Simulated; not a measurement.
# TeW: energy against volume, part 2 of 2

This session on TeW sets out to follow energy and moments against volume.

DFT PBEsol, scalar-relativistic, plane waves, PAW.

### 5 V/V0 = 1.3, start: large parallel starting moments

input.yaml reads:

```yaml
crystal:
  lattice:
    - [4.7516642472, 0.0, 0.0]
    - [-2.3758321236, 4.1150619483, 0.0]
    - [0.0, 0.0, 5.6052977575]
  atoms:
    - { symbol: W, position: [0.0, 0.0, 0.0], spin: 2.5 }
    - { symbol: W, position: [0.0, 0.0, 0.5], spin: 2.5 }
    - { symbol: Te, position: [0.3333333333, 0.6666666667, 0.25] }
    - { symbol: Te, position: [0.6666666667, 0.3333333333, 0.75] }
basis:
  ecutwfc: 420
kpoints:
  mp_grid: { grid: [12, 12, 8] }
hamiltonian:
  xc: pbesol
scf:
  occupations: { method: gaussian, width: 0.1 }
  lower_state_search: "off"
output:
  forces: true
  stress: true
  eigenvalues: true
  populations: true
magnetization:
  spin_polarized: true
```

The run is started by

```bash
$ dft run input.yaml --threads 1 --pin off --max-ram 2560MiB --backend cpu --events-out ev --progress --plain --runs-dir out
```

The log of the run:

```text
Warning: RAYON_NUM_THREADS=1 ignored (pool sized by the plan → 1); use --threads N
Engine: dft, x86_64-unknown-linux-gnu
Pseudopotentials: kind: paw
Pseudopotential: W, paw, valence charge 14, recommended cutoff 420 eV (normal), W.paw
Pseudopotential: Te, paw, valence charge 16, recommended cutoff 420 eV (normal), Te.paw
Functional definition: PBEsol
  exchange = pbesol_x
  correlation = pbesol_c
Crystal: 4 atoms, lattice volume = 109.603 Å³
Basis set: ecut = 420 eV, 2089 PW (Γ), exchange–correlation on 64×64×80 points (8 copies of the dense FFT grid, shifted against one another)
Bands: 39, of which v1, the nominal top of the filled ones, is band 30 counted from 1 (29 counted from 0)
Symmetry: 24 space group operations
Space group: P63/mmc (ITA 194), of the structure as read, at distance tolerance 4.8e-5 Å
Magnetic group: BNS 194.263 (UNI 1493), of the structure as read, at distance tolerance 4.8e-5 Å
k-points: 95 of 1152
Non-local potential: W, projectors of the file, l = 0: 3, l = 1: 2, l = 2: 2, l = 3: 1
Non-local potential: Te, projectors of the file, l = 0: 2, l = 1: 2, l = 2: 2, l = 3: 2
PAW form: soft (Blöchl's): semilocal exchange-correlation on the pseudo side does not see the compensation charge
PAW frozen core: W, regenerated for the run's functional, and the local potential with it (the file was generated under x = pbe(κ = 0.804, μ = 0.2195149727645171), c = pbe(β = 0.06672455060314922))
PAW frozen core: Te, regenerated for the run's functional, and the local potential with it (the file was generated under x = pbe(κ = 0.804, μ = 0.2195149727645171), c = pbe(β = 0.06672455060314922))
PAW one-centre angular grid: W, 590 points (default); XC on 64 Gauss nodes
PAW one-centre angular grid: Te, 590 points (default); XC on 64 Gauss nodes
Initial density: superposition of atomic densities (chi_scale 0.1, normalization cell)
Starting moments: Σ|m| = 5 μB on 2 of 4 sites
Initial wavefunctions: pseudopotential atomic-orbital guess
Functional: x = pbesol(κ = 0.804, μ = 0.12345679012345678), c = pbesol(β = 0.046)
iter 1 solved again at ethr=2.79e-3 eV; its pass at ethr=3.10e-3 eV (dr2=1.67e0 eV) is discarded
SCF iter   1: F=—  HF=-34311.195724 eV  |F-HF|=—  |Δ(HF+E_count)|=         —  Δρ=5.28e-2 (↑5.11e-2 ↓5.28e-2)  dr2=1.68e0  dr2_m=2.46e0  M=2.211 μB ∫|m|=2.552 μB  β_m=0.30  ethr=2.79e-3  ⟨swp⟩=1.0  Hψ=41027  notcnv=0
preconditioner: auto → Kerker (q_TF=auto, 2.468 Å⁻¹)  [metal: Δε(μ)=0.013 eV  Ē_g=6.553 eV  σ=0.100 eV  W_gap=0.08  n_scr=22 (ndim 8)  ℏωp=17.4 eV  f_vac=0.008  D(μ)=2.48/eV (n_scr^D=20)]
spin=Collinear: Kerker preconditioning applied to the charge; magnetization (m = ρ↑ − ρ↓) channel mixes plain (no charge-response kernel on spin).
SCF iter   2: F=—  HF=-34311.346640 eV  |F-HF|=—  |Δ(HF+E_count)|=   1.51e-1  Δρ=3.83e-2 (↑3.81e-2 ↓3.83e-2)  dr2=9.38e-1  dr2_m=1.32e0  M=2.098 μB ∫|m|=2.409 μB  β_m=0.30  ethr=2.79e-3  ⟨swp⟩=1.2  Hψ=7480  notcnv=0
SCF iter   3: F=—  HF=-34311.282857 eV  |F-HF|=—  |Δ(HF+E_count)|=   6.38e-2  Δρ=2.76e-2 (↑2.76e-2 ↓2.59e-2)  dr2=2.73e-2  dr2_m=7.13e-1  M=1.991 μB ∫|m|=2.265 μB  β_m=0.30  ethr=1.56e-3  ⟨swp⟩=2.7  Hψ=11379  notcnv=0  defer=32
SCF iter   4: F=—  HF=-34311.380230 eV  |F-HF|=—  |Δ(HF+E_count)|=   9.74e-2  Δρ=2.03e-2 (↑2.03e-2 ↓1.95e-2)  dr2=9.10e-3  dr2_m=3.95e-1  M=1.869 μB ∫|m|=2.137 μB  β_m=0.30  ethr=4.55e-5  ⟨swp⟩=2.0  Hψ=11906  notcnv=0  defer=35
SCF iter   5: F=—  HF=-34311.441172 eV  |F-HF|=—  |Δ(HF+E_count)|=   6.09e-2  Δρ=1.50e-2 (↑1.48e-2 ↓1.50e-2)  dr2=2.41e-3  dr2_m=2.23e-1  M=1.762 μB ∫|m|=2.022 μB  β_m=0.30  ethr=1.52e-5  ⟨swp⟩=2.5  Hψ=12910  notcnv=0  defer=35
SCF iter   6: F=—  HF=-34311.477294 eV  |F-HF|=—  |Δ(HF+E_count)|=   3.61e-2  Δρ=1.14e-2 (↑1.14e-2 ↓1.12e-2)  dr2=4.40e-4  dr2_m=1.28e-1  M=1.679 μB ∫|m|=1.928 μB  β_m=0.30  ethr=4.02e-6  ⟨swp⟩=2.0  Hψ=12468  notcnv=0  defer=35
SCF iter   7: F=—  HF=-34311.499486 eV  |F-HF|=—  |Δ(HF+E_count)|=   2.22e-2  Δρ=8.64e-3 (↑8.64e-3 ↓8.61e-3)  dr2=2.43e-4  dr2_m=7.46e-2  M=1.610 μB ∫|m|=1.848 μB  β_m=0.30  ethr=7.34e-7  ⟨swp⟩=2.0  Hψ=12516  notcnv=0  defer=35
Mixer restart at iter 7: flushing history
spin-set hold released at iteration 7 (site moments contracting): the magnetisation degrees of freedom join the quasi-Newton model from the next iteration; the mixer history was flushed
SCF iter   8: F=—  HF=-34311.513154 eV  |F-HF|=—  |Δ(HF+E_count)|=   1.37e-2  Δρ=6.66e-3 (↑6.66e-3 ↓6.59e-3)  dr2=2.37e-4  dr2_m=4.40e-2  M=1.554 μB ∫|m|=1.781 μB  β_m=0.65  ethr=4.06e-7  ⟨swp⟩=2.0  Hψ=12409  notcnv=0  defer=35
SCF iter   9: F=—  HF=-34311.537264 eV  |F-HF|=—  |Δ(HF+E_count)|=   2.41e-2  Δρ=9.26e-4 (↑9.26e-4 ↓8.72e-4)  dr2=1.20e-4  dr2_m=7.58e-4  M=1.345 μB ∫|m|=1.519 μB  β_m=0.82  ethr=3.94e-7  ⟨swp⟩=3.0  Hψ=14910  notcnv=0  defer=35
SCF iter  10: F=—  HF=-34311.538926 eV  |F-HF|=—  |Δ(HF+E_count)|=   1.66e-3  Δρ=5.13e-4 (↑5.13e-4 ↓5.09e-4)  dr2=3.54e-5  dr2_m=2.49e-4  M=1.292 μB ∫|m|=1.444 μB  β_m=0.91  ethr=2.00e-7  ⟨swp⟩=2.4  Hψ=13118  notcnv=0  defer=35
SCF iter  11: F=—  HF=-34311.539728 eV  |F-HF|=—  |Δ(HF+E_count)|=   8.03e-4  Δρ=1.36e-4 (↑1.36e-4 ↓1.23e-4)  dr2=2.74e-6  dr2_m=1.67e-5  M=1.225 μB ∫|m|=1.353 μB  β_m=0.96  ethr=5.91e-8  ⟨swp⟩=3.0  Hψ=15079  notcnv=0  defer=147
SCF iter  12: F=—  HF=-34311.539779 eV  |F-HF|=—  |Δ(HF+E_count)|=   5.07e-5  Δρ=2.29e-5 (↑2.29e-5 ↓1.71e-5)  dr2=1.87e-6  dr2_m=1.58e-7  M=1.206 μB ∫|m|=1.328 μB  β_m=0.91  ethr=4.56e-9  ⟨swp⟩=3.1  Hψ=15128  notcnv=0  defer=162
SCF iter  13: F=—  HF=-34311.539779 eV  |F-HF|=—  |Δ(HF+E_count)|=   7.84e-8  Δρ=7.79e-6 (↑5.41e-6 ↓7.79e-6)  dr2=2.07e-7  dr2_m=2.19e-8  M=1.206 μB ∫|m|=1.328 μB  β_m=0.95  ethr=3.11e-9  ⟨swp⟩=3.0  Hψ=13494  notcnv=0  defer=169
SCF iter  14: F=-34311.539779 eV  HF=-34311.539779 eV  |F-HF|=3.34e-8  |Δ(HF+E_count)|=   1.94e-7  Δρ=2.37e-6 (↑2.35e-6 ↓2.37e-6)  dr2=5.13e-8  dr2_m=2.40e-10  M=1.207 μB ∫|m|=1.329 μB  ethr=1.67e-10  ⟨swp⟩=10.5  Hψ=30764  notcnv=0
SCF 1 converged in 14 iterations: F = -34311.539779 eV  dr2 = 5.13e-8
SCF converged after 14 iterations
Magnetization: 1.2066 μB (30.6033 up, 29.3967 down)
Absolute magnetization: 1.3320 μB (∫|ρ↑−ρ↓|, with the PAW one-centre terms)
Spin contamination: 0.0162 ħ² per cell (⟨S²⟩ above its minimum at these occupations)
Per-site moments (μB) at R_I (Å): [(0.44075927470231807, 1.156092662484375), (0.440759274702318, 1.156092662484375), (-0.02249076587813057, 1.2707286328015444), (-0.02249076587813069, 1.2707286328015441)]
Free energy (F): -34311.539779 eV
Harris-Foulkes:  -34311.539779 eV  (|F-HF|=3.34e-8)
Internal energy: -34311.520966 eV  (E = F + TS)
E sigma→0 (E₀):  -34311.530373 eV
Entropy (-TS):   -0.018813 eV (-4.703 meV/atom)
Fermi energy:    11.743173 eV
--- Per-component energies (eV) ---
  E_band       = -905.945380
  E_kinetic    = 1244.320077
  E_local      = -4339.885276  (includes V_loc(G=0)·N_el)
  E_nonlocal   = -604.709412
  E_hartree    = 2242.218089
  E_xc         = -766.231961
  E_vxc        = -671.639570  (∫ρ·V_xc dr)
  E_paw        = -26043.819382  (= ΣΔE_a)
  E_vpaw       = -1018.475331  (= ΣTr[D̂ρ^β])
  E_aug_tail   = -0.000526  (compensation charges beyond the density's cutoff)
  E_ewald      = -6044.605790
  E_core_change = 1.193215  (= ΣΔE_core)
  E_smearing   = -0.018813  (= −TS)
  E_closure    = -0.000000  (closes the sum)
  Σ components = -34311.539779   (vs F -34311.539779, Δ=0.00e0)
--- Forces (eV/Å), atoms counted from 1 ---
  atom   1  W      0.00000000     0.00000000    -0.00000000
  atom   2  W      0.00000000    -0.00000000     0.00000000
  atom   3  Te     0.00000000    -0.00000000     0.00000000
  atom   4  Te    -0.00000000     0.00000000     0.00000000
  max |Σ_I F_I| component: 2.89e-19 eV/Å
--- Stress (GPa, compression-positive) ---
      -18.521546       0.000000       0.000000
        0.000000     -18.521546       0.000000
        0.000000       0.000000     -26.029413
  P = ⅓ Tr σ = -21.0242 GPa (-210.242 kbar)
--- Band table (eV; the first three rows and the last of 190) ---
  k-point 0 ↑: bands = ["-62.6249", "-62.5816", "-27.0739", "-26.9191", "-26.9191", "-26.8424", "-26.8424", "-26.3791", "-25.7779", "-25.7779", "-25.7710", "-25.7710", "-25.7615", "-25.7615", "-25.7519", "-25.7519", "-25.7471", "-25.7469", "-1.0122", "0.8525", "6.3066", "7.0571", "7.0571", "8.0260", "9.6705", "9.6705", "9.8379", "9.8379", "11.0775", "11.0775", "11.4694", "12.5161", "13.3519", "13.6548", "13.6548", "14.8950", "14.8950", "15.6535", "15.8031"]
  k-point 1 ↑: bands = ["-62.6233", "-62.5833", "-27.0486", "-26.9163", "-26.9163", "-26.8454", "-26.8454", "-26.4068", "-25.7777", "-25.7777", "-25.7713", "-25.7713", "-25.7611", "-25.7611", "-25.7522", "-25.7522", "-25.7471", "-25.7469", "-0.9582", "0.7507", "6.4627", "7.1188", "7.1188", "8.2010", "9.5575", "9.5575", "9.7488", "9.7488", "10.8949", "11.2893", "11.2893", "13.0608", "13.2381", "13.4705", "13.4705", "14.8289", "14.8289", "15.6077", "16.0297"]
  k-point 2 ↑: bands = ["-62.6186", "-62.5880", "-26.9761", "-26.9080", "-26.9080", "-26.8538", "-26.8538", "-26.4851", "-25.7769", "-25.7769", "-25.7720", "-25.7720", "-25.7601", "-25.7601", "-25.7533", "-25.7533", "-25.7469", "-25.7468", "-0.8002", "0.4841", "6.8930", "7.3019", "7.3019", "8.7150", "9.0292", "9.0292", "9.9791", "9.9791", "10.0060", "11.4909", "11.4909", "12.7335", "13.2568", "13.2568", "13.8538", "14.6270", "14.6270", "15.5791", "16.4894"]
  k-point 94 ↓: bands = ["-62.3962", "-62.3962", "-26.5687", "-26.5687", "-26.5468", "-26.5468", "-26.5435", "-26.5435", "-25.7806", "-25.7806", "-25.7797", "-25.7797", "-25.7621", "-25.7621", "-25.7593", "-25.7593", "-25.7530", "-25.7530", "0.1820", "0.1820", "6.8596", "6.8596", "6.8913", "6.8913", "9.1038", "9.1038", "11.2330", "11.2330", "11.4703", "11.4703", "12.3667", "12.3667", "12.4279", "12.4279", "14.8576", "14.8576", "15.1470", "15.1470", "16.6217"]
--- Löwdin populations: 4 sites ---
  site symbol       q [e]    m [muB]
     0      W     13.8744     0.6357
     1      W     13.8744     0.6357
     2     Te     15.9579    -0.0502
     3     Te     15.9579    -0.0502
  spilling = 0.005591 (of n_electrons = 60.000000)
```

It took 70 s on 1 thread of Intel Xeon at 2.70GHz, shared host; peak memory 0.77 GiB.

Read-out: -8577.8826 eV/atom at zero smearing, pressure -21.02 GPa and no gap on the mesh. Site moments in spheres: W +0.44 (×2) μB; cell moment 1.21 μB.

### 6 Summary: the volume

The cell is scaled evenly at fixed fractional positions; V0 is the volume of the base cell. Start: large parallel starting moments. Site moments are spin moments in atom-centred spheres that scale with the neighbour distance.

```
V/V0  energy above the lowest (meV/atom)  pressure (GPa)  cell moment (μB)  site moments (μB)
1.06                                0.00            -7.8              0.00     none over 0.05
1.12                                85.5           -13.4              0.00     none over 0.05
1.20                                 253           -18.1              0.57       W +0.20 (×2)
1.30                                 512           -21.0              1.21       W +0.44 (×2)
```

### 7 What came out

This closing draws on all 2 parts.

| quantity | value |
| --- | --- |
| lowest point, start “large parallel starting moments” | V/V0 = 1.06 |

In words: For the start “large parallel starting moments” the lowest point lies at V/V0 = 1.06, the smallest volume tried; all points are expanded cells, and the minimum lies below them. The moments vanish at V/V0 = 1.12 and below and stand from 1.20 up, reaching 0.44 μB: expansion narrows the bands and favours magnetism. The runs treat Te, W without spin-orbit coupling.
